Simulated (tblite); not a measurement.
# C2H6BI (SMILES CB(C)I): IPEA1-xTB

Aim: a structure relaxation of C2H6BI. 

The results are computed with tblite 0.8.0.

9 further runs of the same task are left out: 1 that didn't finish, 8 set aside as unsound or not needed.

### Step 1. The structure to begin with

C2H6BI has 10 atoms, charge 0, and is taken as a singlet. SMILES: `CB(C)I`. Geometry: relaxed at PBE0-D4/def2-TZVP. The run starts from this shape.

Bond lengths: C1–B2 1.553 Å, B2–C3 1.557 Å, B2–I4 2.155 Å, C1–H5 1.088 Å, C1–H6 1.098 Å, C1–H7 1.097 Å, C3–H8 1.093 Å, C3–H9 1.095 Å, C3–H10 1.095 Å. Some angles: C1–B2–C3 124.2°, C1–B2–I4 118.8°, C3–B2–I4 117.0°, B2–C1–H5 116.0°, B2–C1–H6 108.5°, B2–C1–H7 109.0°, B2–C3–H8 113.0°, B2–C3–H9 110.4°, B2–C3–H10 110.5°, H5–C1–H6 108.8°.

### Step 2. A structure relaxation at IPEA1-xTB

Contents of calc.py:

```python
"""IPEA1-xTB geometry optimisation"""
import json
import numpy as np
from tblite.interface import Calculator
from scipy.optimize import minimize

symbols = ["C", "B", "C", "I", "H", "H", "H", "H", "H", "H"]
numbers = np.array([6, 5, 6, 53, 1, 1, 1, 1, 1, 1])
positions = np.array([
    [-0.423600, 1.193500, -0.605100],
    [-0.272000, -0.311200, -0.250100],
    [0.707200, -0.862100, 0.827500],
    [-1.487800, -1.752000, -1.294100],
    [-1.134600, 1.427800, -1.395200],
    [-0.712200, 1.738600, 0.303200],
    [0.559900, 1.596400, -0.878200],
    [1.292900, -0.077600, 1.313100],
    [0.157700, -1.414900, 1.596700],
    [1.395700, -1.589400, 0.385000],
]) / 0.52917721

calculator = Calculator("IPEA1-xTB", numbers, positions, charge=0, uhf=0)
calculator.set("verbosity", 0)
calculator.set("accuracy", 0.01)
last, frames, energies, grads = [None], [], [], []

def fun(x):
    calculator.update(x.reshape(-1, 3))
    last[0] = calculator.singlepoint(last[0])
    return float(last[0].get('energy')), last[0].get('gradient').ravel()

def show(x):
    e, g = fun(x)
    frames.append(x.reshape(-1, 3).tolist())
    energies.append(e)
    grads.append(g.reshape(-1, 3).tolist())
    print(f"{len(energies) - 1:4d} {e:16.9f} {np.abs(g).max():12.3e} {np.linalg.norm(g):12.3e}")

print("step      energy/Eh       max grad     grad norm")
show(positions.ravel())
opt = minimize(fun, positions.ravel(), jac=True, method="BFGS", callback=show, options={"gtol": 3e-05, "maxiter": 500})
print("converged:", opt.success, "-", opt.message)
fun(opt.x)
wfn = last[0]
final = opt.x.reshape(-1, 3)
print("final geometry (angstrom)")
for s, p in zip(symbols, final * 0.529177210903):
    print(f"{s:<2} {p[0]:12.6f} {p[1]:12.6f} {p[2]:12.6f}")
print(f"Energy: {wfn.get('energy') * 27.211386:.8f} eV")
eps = np.atleast_2d(wfn.get("orbital-energies")) * 27.211386
occ = np.atleast_2d(wfn.get("orbital-occupations"))
filled = occ.sum(axis=0) if eps.shape[0] == 1 else occ[0]
homo = np.nonzero(filled > 0.5)[0].max()
print("  MO   occupation   energy/eV")
for i in range(max(0, homo - 4), min(eps.shape[1], homo + 5)):
    print(f"{i + 1:4d} {filled[i]:10.4f} {eps[0, i]:12.4f}")
mu = wfn.get("dipole") * 2.541746
print(f"dipole: {np.linalg.norm(mu):.4f} D, components " + " ".join(f"{c:.4f}" for c in mu))
q = wfn.get("charges")
print("Charges:", " ".join(f"{s}{i + 1}={c:+.4f}" for i, (s, c) in enumerate(zip(symbols, q))))
out = {k: np.asarray(wfn.get(k)).tolist() for k in ("energy", "gradient", "charges", "dipole", "orbital-energies", "orbital-occupations")}
out.update(symbols=symbols, positions=(positions * 0.529177210903).tolist(), final=final.tolist(), frames=frames, step_energies=energies, grads=grads, success=bool(opt.success))
json.dump(out, open("results.json", "w"))
```

Started as:

```bash
$ python calc.py
```

Log:

```text
step      energy/Eh       max grad     grad norm
   0    -13.769176541    1.888e-02    3.496e-02
   1    -13.770114243    9.302e-03    2.118e-02
   2    -13.770879547    7.436e-03    1.618e-02
   3    -13.771225322    5.958e-03    1.499e-02
   4    -13.771593574    3.517e-03    9.769e-03
   5    -13.771699407    2.193e-03    6.152e-03
   6    -13.771754141    2.265e-03    4.635e-03
   7    -13.771786119    2.051e-03    4.128e-03
   8    -13.771812641    1.049e-03    3.097e-03
   9    -13.771824821    8.447e-04    2.103e-03
  10    -13.771830960    4.910e-04    1.630e-03
  11    -13.771834952    5.216e-04    1.273e-03
  12    -13.771837069    2.684e-04    8.407e-04
  13    -13.771837966    2.632e-04    6.311e-04
  14    -13.771838640    3.722e-04    6.401e-04
  15    -13.771839484    4.037e-04    7.063e-04
  16    -13.771840305    3.157e-04    6.490e-04
  17    -13.771840896    1.762e-04    5.305e-04
  18    -13.771841370    1.503e-04    5.339e-04
  19    -13.771841979    2.268e-04    6.369e-04
  20    -13.771842718    2.813e-04    6.493e-04
  21    -13.771843228    1.900e-04    4.099e-04
  22    -13.771843388    6.899e-05    1.752e-04
  23    -13.771843427    6.027e-05    1.409e-04
  24    -13.771843465    6.700e-05    1.654e-04
  25    -13.771843526    7.591e-05    2.024e-04
  26    -13.771843619    7.919e-05    2.207e-04
  27    -13.771843700    6.546e-05    1.837e-04
  28    -13.771843743    5.322e-05    1.419e-04
  29    -13.771843780    4.642e-05    1.406e-04
  30    -13.771843819    6.458e-05    1.611e-04
  31    -13.771843869    6.549e-05    1.629e-04
  32    -13.771843909    4.283e-05    1.239e-04
  33    -13.771843930    3.735e-05    9.215e-05
  34    -13.771843944    3.456e-05    8.912e-05
  35    -13.771843960    3.742e-05    8.978e-05
  36    -13.771843973    2.826e-05    7.071e-05
converged: True - Optimization terminated successfully.
final geometry (angstrom)
C     -0.423149     1.204323    -0.605247
B     -0.297689    -0.343152    -0.271287
C      0.711784    -0.877245     0.833960
I     -1.514908    -1.770667    -1.318085
H     -1.132151     1.461128    -1.399557
H     -0.725280     1.774941     0.285592
H      0.548155     1.631886    -0.893867
H      1.305658    -0.099647     1.328926
H      0.187303    -1.429423     1.626747
H      1.423475    -1.603045     0.415619
Energy: -374.75096228 eV
  MO   occupation   energy/eV
   8     2.0000     -14.2456
   9     2.0000     -13.1915
  10     2.0000     -12.6965
  11     2.0000     -11.9443
  12     2.0000     -11.3838
  13     0.0000      -6.7678
  14     0.0000      -6.1023
  15     0.0000      -5.4628
  16     0.0000      -3.9061
dipole: 0.9705 D, components 0.5840 0.5425 0.5537
Charges: C1=-0.1030 B2=-0.0193 C3=-0.1035 I4=-0.0007 H5=+0.0275 H6=+0.0441 H7=+0.0428 H8=+0.0272 H9=+0.0426 H10=+0.0424
```

Run time: 2.1 s. Hardware: 1 thread of Intel Xeon at 2.50GHz (Skylake/Cascade Lake), shared host; peak memory 0.11 GiB.

The path in brief:

```csv
step,energy from the first frame kept (eV),largest force (eV/Å)
0,0.0000,1.4645
2,-0.0463,0.5805
4,-0.0658,0.2843
6,-0.0701,0.1592
8,-0.0717,0.0662
10,-0.0722,0.0380
12,-0.0724,0.0230
14,-0.0724,0.0195
16,-0.0725,0.0169
18,-0.0725,0.0110
20,-0.0726,0.0234
22,-0.0726,0.0046
24,-0.0726,0.0049
26,-0.0726,0.0059
28,-0.0726,0.0030
30,-0.0726,0.0049
32,-0.0726,0.0026
34,-0.0726,0.0023
36,-0.0726,0.0022
```

After the run. Bond lengths: C1–B2 1.588 Å, B2–C3 1.589 Å, B2–I4 2.148 Å, C1–H5 1.095 Å, C1–H6 1.100 Å, C1–H7 1.100 Å, C3–H8 1.097 Å, C3–H9 1.099 Å, C3–H10 1.099 Å. Some angles: C1–B2–C3 121.6°, C1–B2–I4 120.0°, C3–B2–I4 118.4°, B2–C1–H5 115.6°, B2–C1–H6 110.9°, B2–C1–H7 111.4°, B2–C3–H8 114.8°, B2–C3–H9 111.5°, B2–C3–H10 111.6°, H5–C1–H6 106.7°.

### Step 3. What came out

Level: IPEA1-xTB.

```
               quantity         value
total energy at the end  -13.77184 Eh
          dipole moment        0.97 D
            HOMO energy     -11.38 eV
            LUMO energy      -6.77 eV
          HOMO–LUMO gap       4.62 eV
```

What this shows: At the final geometry: Bond lengths: C1–B2 1.588 Å, B2–C3 1.589 Å, B2–I4 2.148 Å, C1–H5 1.095 Å, C1–H6 1.100 Å, C1–H7 1.100 Å, C3–H8 1.097 Å, C3–H9 1.099 Å, C3–H10 1.099 Å. Some angles: C1–B2–C3 121.6°, C1–B2–I4 120.0°, C3–B2–I4 118.4°, B2–C1–H5 115.6°, B2–C1–H6 110.9°, B2–C1–H7 111.4°, B2–C3–H8 114.8°, B2–C3–H9 111.5°, B2–C3–H10 111.6°, H5–C1–H6 106.7°. The optimisation took 36 steps and changed the energy by -0.073 eV. Mulliken charges run from -0.10 on C3 to +0.04 on H6.
